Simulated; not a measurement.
# Al3P2: a trial structure relaxed, part 2 of 3

Where does Al3P2 go from the start given, anti-A-type sesquioxide type (P-3m1, No. 164)?

DFT PBE, scalar-relativistic, plane waves, PAW.

**3. Rough relaxation on the coarse mesh**

input.yaml reads:

```yaml
crystal:
  lattice:
    - [3.8651240517, 0.0, 0.0]
    - [-1.9325620259, 3.3472956176, 0.0]
    - [0.0, 0.0, 6.0135051871]
  atoms:
    - { symbol: Al, position: [0.0, 0.0, 0.0] }
    - { symbol: Al, position: [0.3333333333, 0.6666666667, 0.645] }
    - { symbol: Al, position: [0.6666666667, 0.3333333333, 0.355] }
    - { symbol: P, position: [0.3333333333, 0.6666666667, 0.245] }
    - { symbol: P, position: [0.6666666667, 0.3333333333, 0.755] }
basis:
  ecutwfc: 420
kpoints:
  mp_grid: { grid: [6, 6, 4] }
hamiltonian:
  xc: pbe
scf:
  occupations: { method: gaussian, width: 0.1 }
  lower_state_search: "off"
output:
  forces: true
  stress: true
  eigenvalues: true
relax:
  adjacent_minimum: "off"
  f_tol: 0.04
  max_steps: 70
  cell: { stress_tol: 0.4 }
```

Started as:

```console
$ dft run input.yaml --threads 1 --pin off --max-ram 2560MiB --backend cpu --events-out ev --progress --plain --runs-dir out
```

The log of the run:

```text
Warning: RAYON_NUM_THREADS=1 ignored (pool sized by the plan → 1); use --threads N
Engine: dft, x86_64-unknown-linux-gnu
Pseudopotentials: kind: paw
Pseudopotential: Al, paw, valence charge 3, recommended cutoff 420 eV (normal), Al.paw
Pseudopotential: P, paw, valence charge 5, recommended cutoff 420 eV (normal), P.paw
Functional definition: PBE
  parameter kappa = 0.804
  parameter beta = 0.06672455060314922
  exchange = pbe_x(kappa = kappa, mu = beta*pi^2/3)
  correlation = pbe_c(beta = beta)
Crystal: 5 atoms, lattice volume = 77.801 Å³
Basis set: ecut = 420 eV, 1509 PW (Γ), exchange–correlation on 54×54×90 points (8 copies of the dense FFT grid, shifted against one another)
Bands: 15, of which v1, the nominal top of the filled ones, is band 10 counted from 1 (9 counted from 0)
Symmetry: 12 space group operations
Space group: P-3m1 (ITA 164), of the structure as read, at distance tolerance 4.3e-5 Å
k-points: 24 of 144
Non-local potential: Al, projectors of the file, l = 0: 2, l = 1: 2, l = 2: 1
Non-local potential: P, projectors of the file, l = 0: 2, l = 1: 2, l = 2: 2
PAW form: soft (Blöchl's): semilocal exchange-correlation on the pseudo side does not see the compensation charge
PAW one-centre angular grid: Al, 110 points (default); XC on 64 Gauss nodes
PAW one-centre angular grid: P, 110 points (default); XC on 64 Gauss nodes
Initial density: superposition of atomic densities (neutral atoms: chi_scale 0, normalization atom), corrected by the library's trained network
Initial wavefunctions: pseudopotential atomic-orbital guess
Functional: x = pbe(κ = 0.804, μ = 0.2195149727645171), c = pbe(β = 0.06672455060314922)
SCF iter   1: F=—  HF=-3123.565516 eV  |F-HF|=—  |Δ(HF+E_count)|=         —  Δρ=2.56e-3  dr2=1.05e-2  ethr=1.77e-3  ⟨swp⟩=7.8  Hψ=2738  notcnv=0
preconditioner: auto → Kerker (q_TF=auto, 2.157 Å⁻¹)  [metal: Δε(μ)=0.005 eV  Ē_g=8.737 eV  σ=0.100 eV  W_gap=0.03  n_scr=22 (ndim 8)  ℏωp=18.4 eV  f_vac=0.000  D(μ)=3.10/eV (n_scr^D=22)]
SCF iter   2: F=—  HF=-3123.564284 eV  |F-HF|=—  |Δ(HF+E_count)|=   1.23e-3  Δρ=1.51e-3  dr2=3.77e-3  ethr=5.54e-5  ⟨swp⟩=1.4  Hψ=577  notcnv=0  defer=1
SCF iter   3: F=—  HF=-3123.563661 eV  |F-HF|=—  |Δ(HF+E_count)|=   6.23e-4  Δρ=2.48e-4  dr2=6.59e-5  ethr=1.98e-5  ⟨swp⟩=2.5  Hψ=501  notcnv=0  defer=1
SCF iter   4: F=—  HF=-3123.563617 eV  |F-HF|=—  |Δ(HF+E_count)|=   4.42e-5  Δρ=6.99e-5  dr2=5.88e-6  ethr=3.47e-7  ⟨swp⟩=2.2  Hψ=586  notcnv=0  defer=1
SCF iter   5: F=—  HF=-3123.563618 eV  |F-HF|=—  |Δ(HF+E_count)|=   9.43e-7  Δρ=1.87e-5  dr2=4.59e-7  ethr=3.10e-8  ⟨swp⟩=2.3  Hψ=557  notcnv=0  defer=1
SCF iter   6: F=-3123.563618 eV  HF=-3123.563618 eV  |F-HF|=7.95e-10  |Δ(HF+E_count)|=   4.01e-8  Δρ=3.26e-6  dr2=1.32e-8  ethr=5.26e-10  ⟨swp⟩=9.0  Hψ=1971  notcnv=0
SCF 1 converged in 6 iterations: F = -3123.563618 eV  dr2 = 1.32e-8
relax step   1: F+E_penalty+E_count = -3123.56361823 eV  Δ(F+E_penalty+E_count) = +0.000e0 eV  max|allowed force component| = 1.191e0 eV/Å  Δτ_max = 0.0000 Å  P = +14.879 GPa  Ω = 77.801 Å³  (6 SCF iters, dr2 threshold 1.00e-7 eV, accepted)
Crystal: 5 atoms, lattice volume = 84.998 Å³
Basis set: ecut = 420 eV, 1701 PW (Γ), exchange–correlation on 54×54×90 points (8 copies of the dense FFT grid, shifted against one another)
Initial density: handed on by an earlier stage of this run
Initial wavefunctions: those handed on with the density
iter 1 solved again at ethr=2.32e-4 eV; its pass at ethr=3.10e-3 eV (dr2=4.40e-2 eV) is discarded
SCF iter   1: F=—  HF=-3124.030968 eV  |F-HF|=—  |Δ(HF+E_count)|=         —  Δρ=4.53e-3  dr2=4.26e-2  ethr=2.32e-4  ⟨swp⟩=2.0  Hψ=2787  notcnv=0
preconditioner: auto → Kerker (q_TF=auto, 2.125 Å⁻¹)  [metal: Δε(μ)=0.077 eV  Ē_g=8.300 eV  σ=0.100 eV  W_gap=0.38  n_scr=22 (ndim 8)  ℏωp=17.6 eV  f_vac=0.000  D(μ)=2.71/eV (n_scr^D=22)]
SCF iter   2: F=—  HF=-3124.020385 eV  |F-HF|=—  |Δ(HF+E_count)|=   1.06e-2  Δρ=2.54e-3  dr2=1.22e-2  ethr=2.24e-4  ⟨swp⟩=1.2  Hψ=381  notcnv=0
SCF iter   3: F=—  HF=-3124.016546 eV  |F-HF|=—  |Δ(HF+E_count)|=   3.84e-3  Δρ=4.27e-4  dr2=1.63e-4  ethr=6.42e-5  ⟨swp⟩=2.4  Hψ=549  notcnv=0
SCF iter   4: F=—  HF=-3124.016505 eV  |F-HF|=—  |Δ(HF+E_count)|=   4.03e-5  Δρ=7.59e-5  dr2=8.61e-6  ethr=8.58e-7  ⟨swp⟩=2.4  Hψ=577  notcnv=0
SCF iter   5: F=—  HF=-3124.016507 eV  |F-HF|=—  |Δ(HF+E_count)|=   1.87e-6  Δρ=2.44e-5  dr2=1.25e-6  ethr=4.53e-8  ⟨swp⟩=2.1  Hψ=555  notcnv=0
SCF iter   6: F=-3124.016507 eV  HF=-3124.016507 eV  |F-HF|=2.11e-9  |Δ(HF+E_count)|=   7.34e-8  Δρ=5.07e-6  dr2=3.89e-8  ethr=2.63e-9  ⟨swp⟩=7.4  Hψ=1895  notcnv=0
SCF 2 converged in 6 iterations: F = -3124.016507 eV  dr2 = 3.89e-8
relax step   2: F+E_penalty+E_count = -3124.01650728 eV  Δ(F+E_penalty+E_count) = -4.529e-1 eV  max|allowed force component| = 5.408e-1 eV/Å  Δτ_max = 0.0120 Å  P = +5.049 GPa  Ω = 84.998 Å³  energy of the carried Pulay correction = -1.909e-3 eV  (6 SCF iters, dr2 threshold 5.00e-7 eV, accepted)
Crystal: 5 atoms, lattice volume = 88.991 Å³
Basis set: ecut = 420 eV, 1773 PW (Γ), exchange–correlation on 54×54×90 points (8 copies of the dense FFT grid, shifted against one another)
iter 1 solved again at ethr=6.93e-5 eV; its pass at ethr=3.10e-3 eV (dr2=1.32e-2 eV) is discarded
SCF iter   1: F=—  HF=-3124.112901 eV  |F-HF|=—  |Δ(HF+E_count)|=         —  Δρ=2.36e-3  dr2=1.26e-2  ethr=6.93e-5  ⟨swp⟩=2.1  Hψ=2773  notcnv=0
preconditioner: auto → Kerker (q_TF=auto, 2.109 Å⁻¹)  [metal: Δε(μ)=0.055 eV  Ē_g=8.071 eV  σ=0.100 eV  W_gap=0.29  n_scr=22 (ndim 8)  ℏωp=17.2 eV  f_vac=0.000  D(μ)=2.62/eV (n_scr^D=22)]
SCF iter   2: F=—  HF=-3124.110117 eV  |F-HF|=—  |Δ(HF+E_count)|=   2.78e-3  Δρ=1.35e-3  dr2=3.78e-3  ethr=6.66e-5  ⟨swp⟩=1.1  Hψ=368  notcnv=0
SCF iter   3: F=—  HF=-3124.109099 eV  |F-HF|=—  |Δ(HF+E_count)|=   1.02e-3  Δρ=2.08e-4  dr2=3.35e-5  ethr=1.99e-5  ⟨swp⟩=2.2  Hψ=521  notcnv=0
SCF iter   4: F=—  HF=-3124.109078 eV  |F-HF|=—  |Δ(HF+E_count)|=   2.11e-5  Δρ=3.38e-5  dr2=1.77e-6  ethr=1.76e-7  ⟨swp⟩=2.3  Hψ=594  notcnv=0
SCF iter   5: F=-3124.109079 eV  HF=-3124.109079 eV  |F-HF|=9.79e-9  |Δ(HF+E_count)|=   2.83e-7  Δρ=1.09e-5  dr2=2.27e-7  ethr=2.63e-9  ⟨swp⟩=7.8  Hψ=1964  notcnv=0
SCF 3 converged in 5 iterations: F = -3124.109079 eV  dr2 = 2.27e-7
relax step   3: F+E_penalty+E_count = -3124.10907854 eV  Δ(F+E_penalty+E_count) = -9.257e-2 eV  max|allowed force component| = 1.497e-1 eV/Å  Δτ_max = 0.0243 Å  P = +1.172 GPa  Ω = 88.991 Å³  energy of the carried Pulay correction = -2.897e-3 eV  (5 SCF iters, dr2 threshold 5.00e-7 eV, accepted)
Crystal: 5 atoms, lattice volume = 90.531 Å³
Basis set: ecut = 420 eV, 1785 PW (Γ), exchange–correlation on 54×54×90 points (8 copies of the dense FFT grid, shifted against one another)
iter 1 solved again at ethr=3.47e-5 eV; its pass at ethr=3.10e-3 eV (dr2=6.60e-3 eV) is discarded
SCF iter   1: F=—  HF=-3124.129525 eV  |F-HF|=—  |Δ(HF+E_count)|=         —  Δρ=2.01e-3  dr2=7.03e-3  ethr=3.47e-5  ⟨swp⟩=2.1  Hψ=2862  notcnv=0
preconditioner: auto → Resta (q_TF=auto, 2.103 Å⁻¹)  ε∞=5.5  [insulator: Δε(μ)=0.139 eV  Ē_g=8.014 eV  σ=0.100 eV  W_gap=0.54  n_scr=22 (ndim 8)  ℏωp=17.0 eV  f_vac=0.000  D(μ)=1.81/eV (n_scr^D=8)  ε∞_Penn≈5.5]
SCF iter   2: F=—  HF=-3124.128475 eV  |F-HF|=—  |Δ(HF+E_count)|=   1.05e-3  Δρ=1.09e-3  dr2=1.13e-3  ethr=3.47e-5  ⟨swp⟩=2.0  Hψ=457  notcnv=0
SCF iter   3: F=—  HF=-3124.128371 eV  |F-HF|=—  |Δ(HF+E_count)|=   1.04e-4  Δρ=3.01e-4  dr2=8.07e-5  ethr=5.96e-6  ⟨swp⟩=1.8  Hψ=432  notcnv=0
SCF iter   4: F=—  HF=-3124.128297 eV  |F-HF|=—  |Δ(HF+E_count)|=   7.38e-5  Δρ=3.03e-5  dr2=9.71e-7  ethr=4.25e-7  ⟨swp⟩=2.0  Hψ=447  notcnv=0
SCF iter   5: F=-3124.128297 eV  HF=-3124.128297 eV  |F-HF|=4.57e-9  |Δ(HF+E_count)|=   3.00e-7  Δρ=9.48e-6  dr2=1.17e-7  ethr=2.63e-9  ⟨swp⟩=7.1  Hψ=1938  notcnv=0
SCF 4 converged in 5 iterations: F = -3124.128297 eV  dr2 = 1.17e-7
relax step   4: F+E_penalty+E_count = -3124.12829730 eV  Δ(F+E_penalty+E_count) = -1.922e-2 eV  max|allowed force component| = 1.227e-1 eV/Å  Δτ_max = 0.0450 Å  P = -0.070 GPa  Ω = 90.531 Å³  energy of the carried Pulay correction = -3.265e-3 eV  (5 SCF iters, dr2 threshold 5.00e-7 eV, accepted)
Crystal: 5 atoms, lattice volume = 92.663 Å³
Basis set: ecut = 420 eV, 1823 PW (Γ), exchange–correlation on 54×54×90 points (8 copies of the dense FFT grid, shifted against one another)
iter 1 solved again at ethr=1.84e-4 eV; its pass at ethr=3.10e-3 eV (dr2=3.49e-2 eV) is discarded
SCF iter   1: F=—  HF=-3124.129565 eV  |F-HF|=—  |Δ(HF+E_count)|=         —  Δρ=2.89e-3  dr2=3.46e-2  ethr=1.84e-4  ⟨swp⟩=1.7  Hψ=2800  notcnv=0
preconditioner: auto → Kerker (q_TF=auto, 2.095 Å⁻¹)  [metal: Δε(μ)=0.013 eV  Ē_g=7.907 eV  σ=0.100 eV  W_gap=0.07  n_scr=22 (ndim 8)  ℏωp=16.8 eV  f_vac=0.000  D(μ)=1.73/eV (n_scr^D=8)]
SCF iter   2: F=—  HF=-3124.125265 eV  |F-HF|=—  |Δ(HF+E_count)|=   4.30e-3  Δρ=1.66e-3  dr2=1.08e-2  ethr=1.82e-4  ⟨swp⟩=1.2  Hψ=365  notcnv=0
SCF iter   3: F=—  HF=-3124.123415 eV  |F-HF|=—  |Δ(HF+E_count)|=   1.85e-3  Δρ=2.79e-4  dr2=1.61e-4  ethr=5.70e-5  ⟨swp⟩=2.1  Hψ=452  notcnv=0
SCF iter   4: F=—  HF=-3124.123285 eV  |F-HF|=—  |Δ(HF+E_count)|=   1.30e-4  Δρ=7.55e-5  dr2=9.06e-6  ethr=8.50e-7  ⟨swp⟩=2.4  Hψ=527  notcnv=0
SCF iter   5: F=—  HF=-3124.123287 eV  |F-HF|=—  |Δ(HF+E_count)|=   2.14e-6  Δρ=1.87e-5  dr2=5.14e-7  ethr=4.77e-8  ⟨swp⟩=2.3  Hψ=557  notcnv=0
SCF iter   6: F=-3124.123287 eV  HF=-3124.123287 eV  |F-HF|=4.45e-10  |Δ(HF+E_count)|=   1.48e-7  Δρ=4.16e-6  dr2=2.77e-8  ethr=2.63e-9  ⟨swp⟩=6.8  Hψ=1825  notcnv=0
SCF 5 converged in 6 iterations: F = -3124.123287 eV  dr2 = 2.77e-8
relax step   5: F+E_penalty+E_count = -3124.12328714 eV  Δ(F+E_penalty+E_count) = +5.010e-3 eV  max|allowed force component| = 1.992e-1 eV/Å  Δτ_max = 0.0566 Å  P = -1.446 GPa  Ω = 92.663 Å³  energy of the carried Pulay correction = -3.765e-3 eV  (6 SCF iters, dr2 threshold 5.00e-7 eV, rejected (line search))
Crystal: 5 atoms, lattice volume = 91.599 Å³
Basis set: ecut = 420 eV, 1763 PW (Γ), exchange–correlation on 54×54×90 points (8 copies of the dense FFT grid, shifted against one another)
iter 1 solved again at ethr=5.41e-5 eV; its pass at ethr=3.10e-3 eV (dr2=1.03e-2 eV) is discarded
SCF iter   1: F=—  HF=-3124.139186 eV  |F-HF|=—  |Δ(HF+E_count)|=         —  Δρ=1.69e-3  dr2=9.95e-3  ethr=5.41e-5  ⟨swp⟩=1.5  Hψ=2742  notcnv=0
preconditioner: auto → Kerker (q_TF=auto, 2.099 Å⁻¹)  [metal: Δε(μ)=0.053 eV  Ē_g=7.976 eV  σ=0.100 eV  W_gap=0.29  n_scr=22 (ndim 8)  ℏωp=16.9 eV  f_vac=0.000  D(μ)=1.88/eV (n_scr^D=10)]
SCF iter   2: F=—  HF=-3124.137943 eV  |F-HF|=—  |Δ(HF+E_count)|=   1.24e-3  Δρ=9.84e-4  dr2=3.24e-3  ethr=5.23e-5  ⟨swp⟩=1.1  Hψ=363  notcnv=0
SCF iter   3: F=—  HF=-3124.137381 eV  |F-HF|=—  |Δ(HF+E_count)|=   5.62e-4  Δρ=1.66e-4  dr2=5.65e-5  ethr=1.71e-5  ⟨swp⟩=2.4  Hψ=466  notcnv=0
SCF iter   4: F=—  HF=-3124.137279 eV  |F-HF|=—  |Δ(HF+E_count)|=   1.02e-4  Δρ=4.84e-5  dr2=3.55e-6  ethr=2.98e-7  ⟨swp⟩=2.5  Hψ=515  notcnv=0
SCF iter   5: F=—  HF=-3124.137280 eV  |F-HF|=—  |Δ(HF+E_count)|=   1.64e-6  Δρ=1.12e-5  dr2=1.97e-7  ethr=1.87e-8  ⟨swp⟩=2.3  Hψ=530  notcnv=0
SCF iter   6: F=—  HF=-3124.137280 eV  |F-HF|=—  |Δ(HF+E_count)|=   5.78e-7  Δρ=2.39e-6  dr2=1.01e-8  ethr=1.03e-9  ⟨swp⟩=2.5  Hψ=582  notcnv=0
SCF iter   7: F=-3124.137280 eV  HF=-3124.137280 eV  |F-HF|=4.77e-11  |Δ(HF+E_count)|=   2.76e-9  Δρ=4.49e-7  dr2=2.95e-10  ethr=1.68e-11  ⟨swp⟩=7.1  Hψ=1809  notcnv=0
SCF 6 converged in 7 iterations: F = -3124.137280 eV  dr2 = 2.95e-10
relax step   6: F+E_penalty+E_count = -3124.13727990 eV  Δ(F+E_penalty+E_count) = -8.983e-3 eV  max|allowed force component| = 8.093e-2 eV/Å  Δτ_max = 0.0235 Å  P = -0.530 GPa  Ω = 91.599 Å³  energy of the carried Pulay correction = -3.517e-3 eV  (7 SCF iters, accepted)
Crystal: 5 atoms, lattice volume = 91.086 Å³
Basis set: ecut = 420 eV, 1787 PW (Γ), exchange–correlation on 54×54×90 points (8 copies of the dense FFT grid, shifted against one another)
iter 1 solved again at ethr=2.17e-5 eV; its pass at ethr=3.10e-3 eV (dr2=4.12e-3 eV) is discarded
SCF iter   1: F=—  HF=-3124.142535 eV  |F-HF|=—  |Δ(HF+E_count)|=         —  Δρ=1.19e-3  dr2=4.13e-3  ethr=2.17e-5  ⟨swp⟩=1.8  Hψ=2684  notcnv=0
preconditioner: auto → Resta (q_TF=auto, 2.101 Å⁻¹)  ε∞=5.5  [insulator: Δε(μ)=0.125 eV  Ē_g=8.011 eV  σ=0.100 eV  W_gap=0.54  n_scr=22 (ndim 8)  ℏωp=17.0 eV  f_vac=0.000  D(μ)=1.47/eV (n_scr^D=2)  ε∞_Penn≈5.5]
SCF iter   2: F=—  HF=-3124.141787 eV  |F-HF|=—  |Δ(HF+E_count)|=   7.48e-4  Δρ=5.80e-4  dr2=3.45e-4  ethr=2.17e-5  ⟨swp⟩=2.2  Hψ=441  notcnv=0
SCF iter   3: F=—  HF=-3124.141630 eV  |F-HF|=—  |Δ(HF+E_count)|=   1.57e-4  Δρ=2.07e-4  dr2=3.52e-5  ethr=1.82e-6  ⟨swp⟩=2.0  Hψ=448  notcnv=0
SCF iter   4: F=—  HF=-3124.141628 eV  |F-HF|=—  |Δ(HF+E_count)|=   1.91e-6  Δρ=2.12e-5  dr2=6.94e-7  ethr=1.85e-7  ⟨swp⟩=1.9  Hψ=470  notcnv=0
SCF iter   5: F=-3124.141629 eV  HF=-3124.141629 eV  |F-HF|=3.78e-9  |Δ(HF+E_count)|=   1.36e-7  Δρ=5.93e-6  dr2=3.71e-8  ethr=2.63e-9  ⟨swp⟩=7.1  Hψ=1884  notcnv=0
SCF 7 converged in 5 iterations: F = -3124.141629 eV  dr2 = 3.71e-8
relax step   7: F+E_penalty+E_count = -3124.14162853 eV  Δ(F+E_penalty+E_count) = -4.349e-3 eV  max|allowed force component| = 2.040e-2 eV/Å  Δτ_max = 0.0153 Å  P = +0.127 GPa  Ω = 91.086 Å³  energy of the carried Pulay correction = -3.396e-3 eV  (5 SCF iters, dr2 threshold 5.00e-7 eV, accepted)
Crystal: 5 atoms, lattice volume = 91.350 Å³
iter 1 solved again at ethr=1.72e-6 eV; its pass at ethr=3.10e-3 eV (dr2=3.27e-4 eV) is discarded
SCF iter   1: F=—  HF=-3124.142195 eV  |F-HF|=—  |Δ(HF+E_count)|=         —  Δρ=3.09e-4  dr2=3.30e-4  ethr=1.72e-6  ⟨swp⟩=3.3  Hψ=2590  notcnv=0
preconditioner: auto → Resta (q_TF=auto, 2.100 Å⁻¹)  ε∞=5.5  [insulator: Δε(μ)=0.127 eV  Ē_g=8.004 eV  σ=0.100 eV  W_gap=0.56  n_scr=22 (ndim 8)  ℏωp=16.9 eV  f_vac=0.000  D(μ)=1.46/eV (n_scr^D=2)  ε∞_Penn≈5.5]
SCF iter   2: F=—  HF=-3124.142143 eV  |F-HF|=—  |Δ(HF+E_count)|=   5.26e-5  Δρ=1.50e-4  dr2=2.46e-5  ethr=1.72e-6  ⟨swp⟩=2.0  Hψ=429  notcnv=0
SCF iter   3: F=—  HF=-3124.142039 eV  |F-HF|=—  |Δ(HF+E_count)|=   1.04e-4  Δρ=5.88e-5  dr2=2.50e-6  ethr=1.29e-7  ⟨swp⟩=2.2  Hψ=470  notcnv=0
SCF iter   4: F=—  HF=-3124.142039 eV  |F-HF|=—  |Δ(HF+E_count)|=   8.05e-8  Δρ=5.13e-6  dr2=2.61e-8  ethr=1.32e-8  ⟨swp⟩=2.4  Hψ=558  notcnv=0
SCF iter   5: F=-3124.142039 eV  HF=-3124.142039 eV  |F-HF|=5.82e-10  |Δ(HF+E_count)|=   4.63e-9  Δρ=1.41e-6  dr2=2.10e-9  ethr=1.68e-11  ⟨swp⟩=6.9  Hψ=1820  notcnv=0
SCF 8 converged in 5 iterations: F = -3124.142039 eV  dr2 = 2.10e-9
relax step   8: F+E_penalty+E_count = -3124.14203913 eV  Δ(F+E_penalty+E_count) = -4.106e-4 eV  max|allowed force component| = 8.837e-3 eV/Å  Δτ_max = 0.0075 Å  P = +0.062 GPa  Ω = 91.350 Å³  energy of the carried Pulay correction = -3.459e-3 eV  (5 SCF iters, accepted)
Initial wavefunctions: pseudopotential atomic-orbital guess (no wavefunctions were taken with the density)
iter 1 solved again at ethr=2.09e-7 eV; its pass at ethr=3.10e-3 eV (dr2=3.97e-5 eV) is discarded
SCF iter   1: F=—  HF=-3124.154121 eV  |F-HF|=—  |Δ(HF+E_count)|=         —  Δρ=2.25e-4  dr2=4.93e-6  ethr=2.09e-7  ⟨swp⟩=3.5  Hψ=3793  notcnv=0
preconditioner: auto → Resta (q_TF=auto, 2.100 Å⁻¹)  ε∞=5.5  [insulator: Δε(μ)=0.127 eV  Ē_g=8.003 eV  σ=0.100 eV  W_gap=0.57  n_scr=22 (ndim 8)  ℏωp=16.9 eV  f_vac=0.000  D(μ)=1.46/eV (n_scr^D=2)  ε∞_Penn≈5.5]
SCF iter   2: F=—  HF=-3124.154063 eV  |F-HF|=—  |Δ(HF+E_count)|=   5.80e-5  Δρ=1.19e-4  dr2=1.37e-6  ethr=2.60e-8  ⟨swp⟩=2.6  Hψ=590  notcnv=0
SCF iter   3: F=—  HF=-3124.154080 eV  |F-HF|=—  |Δ(HF+E_count)|=   1.66e-5  Δρ=4.59e-6  dr2=1.09e-8  ethr=7.21e-9  ⟨swp⟩=2.0  Hψ=592  notcnv=0
SCF iter   4: F=-3124.154080 eV  HF=-3124.154080 eV  |F-HF|=2.23e-11  |Δ(HF+E_count)|=   1.46e-8  Δρ=1.14e-6  dr2=8.78e-10  ethr=1.68e-11  ⟨swp⟩=7.4  Hψ=1917  notcnv=0
SCF 9 converged in 4 iterations: F = -3124.154080 eV  dr2 = 8.78e-10
relax step   9: F+E_penalty+E_count = -3124.15407969 eV  Δ(F+E_penalty+E_count) = -1.204e-2 eV  max|allowed force component| = 9.787e-3 eV/Å  Δτ_max = 0.0000 Å  P = +0.238 GPa  Ω = 91.350 Å³  stress off target by 3.93e-1 GPa  SCF on the basis re-selected at this cell (its energy is not comparable with the rows above)  (4 SCF iters)
basis re-selected at this cell: Δ(F+E_penalty+E_count) = -1.204e-2 eV, ΔP = +0.176 GPa vs the last step (what re-selecting the basis moved, of the pressure what is left beyond the Pulay correction that the steps carried, after the strain that the cell walked since its last selection, with what the two solves' SCF thresholds leave and, on support functions, any second-order correction that the steps lacked; it is no measure of the basis error at this ecutwfc). This SCF's stress stands 3.93e-1 GPa from its target on what of the cell is left free (relax.cell.stress_tol is 4.00e-1 GPa) and its largest allowed force component is 9.79e-3 eV/Å (relax.f_tol is 4.00e-2 eV/Å): within both
SCF converged after 4 iterations
Free energy (F): -3124.154080 eV
Harris-Foulkes:  -3124.154080 eV  (|F-HF|=2.23e-11)
Internal energy: -3124.146774 eV  (E = F + TS)
E sigma→0 (E₀):  -3124.150427 eV
Entropy (-TS):   -0.007305 eV (-1.461 meV/atom)
Fermi energy:    7.831732 eV
--- Per-component energies (eV) ---
  E_band       = 36.267895
  E_kinetic    = 206.444822
  E_local      = -119.215206  (includes V_loc(G=0)·N_el)
  E_nonlocal   = 99.564059
  E_hartree    = 41.334317
  E_xc         = -241.335754
  E_vxc        = -207.307366  (∫ρ·V_xc dr)
  E_paw        = -2540.449525  (= ΣΔE_a)
  E_vpaw       = -25.887080  (= ΣTr[D̂ρ^β])
  E_aug_tail   = -0.000000  (compensation charges beyond the density's cutoff)
  E_ewald      = -570.489487
  E_smearing   = -0.007305  (= −TS)
  E_closure    = 0.000000  (closes the sum)
  Σ components = -3124.154080   (vs F -3124.154080, Δ=0.00e0)
--- Forces (eV/Å), atoms counted from 1 ---
  atom   1  Al     0.00000000     0.00000000     0.00000000
  atom   2  Al    -0.00000000     0.00000000    -0.00913296
  atom   3  Al     0.00000000    -0.00000000     0.00913296
  atom   4  P     -0.00000000     0.00000000     0.00978728
  atom   5  P      0.00000000    -0.00000000    -0.00978728
  max |Σ_I F_I| component: 1.85e-17 eV/Å
--- Stress (GPa, compression-positive) ---
        0.160880       0.000000      -0.000000
        0.000000       0.160880       0.000000
       -0.000000       0.000000       0.392755
  P = ⅓ Tr σ = 0.2382 GPa (2.382 kbar)
--- Band table (eV; the first three rows and the last of 24) ---
  k-point 0: bands = ["-5.7636", "-4.1930", "-0.3401", "4.6958", "4.6958", "5.3567", "5.5143", "5.5143", "6.6901", "7.3612", "9.1884", "9.1884", "9.6288", "10.2550", "10.2550"]
  k-point 1: bands = ["-5.6185", "-4.5190", "0.3176", "3.8117", "4.7667", "4.7667", "5.4326", "5.4326", "7.4626", "7.9330", "9.0385", "9.0385", "9.4304", "10.1018", "10.1018"]
  k-point 2: bands = ["-5.3369", "-4.9532", "1.6832", "2.0595", "4.8633", "4.8633", "5.3238", "5.3238", "7.7662", "8.1307", "8.9611", "8.9611", "9.7696", "9.8606", "9.8606"]
  k-point 23: bands = ["-3.5843", "-3.5843", "0.5216", "0.5216", "1.2343", "1.6529", "4.3555", "4.3555", "7.3140", "7.3140", "7.5086", "8.2254", "11.2534", "11.9873", "11.9873"]
--- Relaxed structure (8 steps of the walk, 7 accepted, 1 SCFs on fresh bases) ---
  F+E_penalty+E_count = -3124.15407969 eV   max|allowed force component| = 9.787e-3 eV/Å   (the final SCF, on the basis selected at the relaxed cell)
  cell:  # Å, volume = 91.3498 Å³
    - [3.961332123386869, 2.9586188591184124e-11, -1.020565464155158e-17]
    - [-1.9806660617190568, 3.4306142516655878, -1.0205654641815635e-17]
    - [-1.587834085078851e-17, -2.7502093094410904e-17, 6.721937334595015]
  atoms:
    - { symbol: Al, position: [1.898519173600549e-33, 8.43874451032661e-34, 1.7308276175080884e-19] }
    - { symbol: Al, position: [0.3333333333333333, 0.6666666666666666, 0.6305498582826203] }
    - { symbol: Al, position: [0.6666666666666665, 0.33333333333333326, 0.3694501417173797] }
    - { symbol: P, position: [0.3333333333333333, 0.6666666666666666, 0.24293237804625603] }
    - { symbol: P, position: [0.6666666666666665, 0.33333333333333326, 0.757067621953744] }
```

It took 9.2 s on 1 thread of Intel Xeon 6975P-C (Granite Rapids), shared host; peak memory 0.4 GiB.

Relaxation path:

| step | E - E(step 1) (eV/cell) | largest force component (eV/Å) | pressure (GPa) | volume (Å³) |
| --- | --- | --- | --- | --- |
| 1 | 0.0000 | 1.1911 | 14.88 | 77.80 |
| 2 | -0.4529 | 0.5408 | 5.05 | 85.00 |
| 3 | -0.5455 | 0.1497 | 1.17 | 88.99 |
| 4 | -0.5647 | 0.1227 | -0.07 | 90.53 |
| 5 | -0.5597 | 0.1991 | -1.45 | 92.66 |
| 6 | -0.5737 | 0.0809 | -0.53 | 91.60 |
| 7 | -0.5780 | 0.0204 | 0.13 | 91.09 |
| 8 | -0.5784 | 0.0088 | 0.06 | 91.35 |
| 9 | -0.5905 | 0.0098 | 0.24 | 91.35 |

Step 1 is the start. Step 9 repeats the geometry before it on a plane-wave basis chosen anew for that cell, so its energy need not be comparable with the rows above. Step 5 was tried and not accepted.

|  | before | after | change |
| --- | --- | --- | --- |
| a (Å) | 3.865 | 3.961 | +2.5 % |
| b (Å) | 3.865 | 3.961 | +2.5 % |
| c (Å) | 6.014 | 6.722 | +11.8 % |
| volume (Å³/atom) | 15.56 | 18.27 | +17.4 % |
| shortest distance (Å) | 2.328 | 2.440 | +4.8 % |
| space group (0.01 Å) | P-3m1 | P-3m1 | same |

Forces and stress were held to the start's 12 operations: a distortion of lower symmetry was not tested.

(Continued in part 3 of 3.)
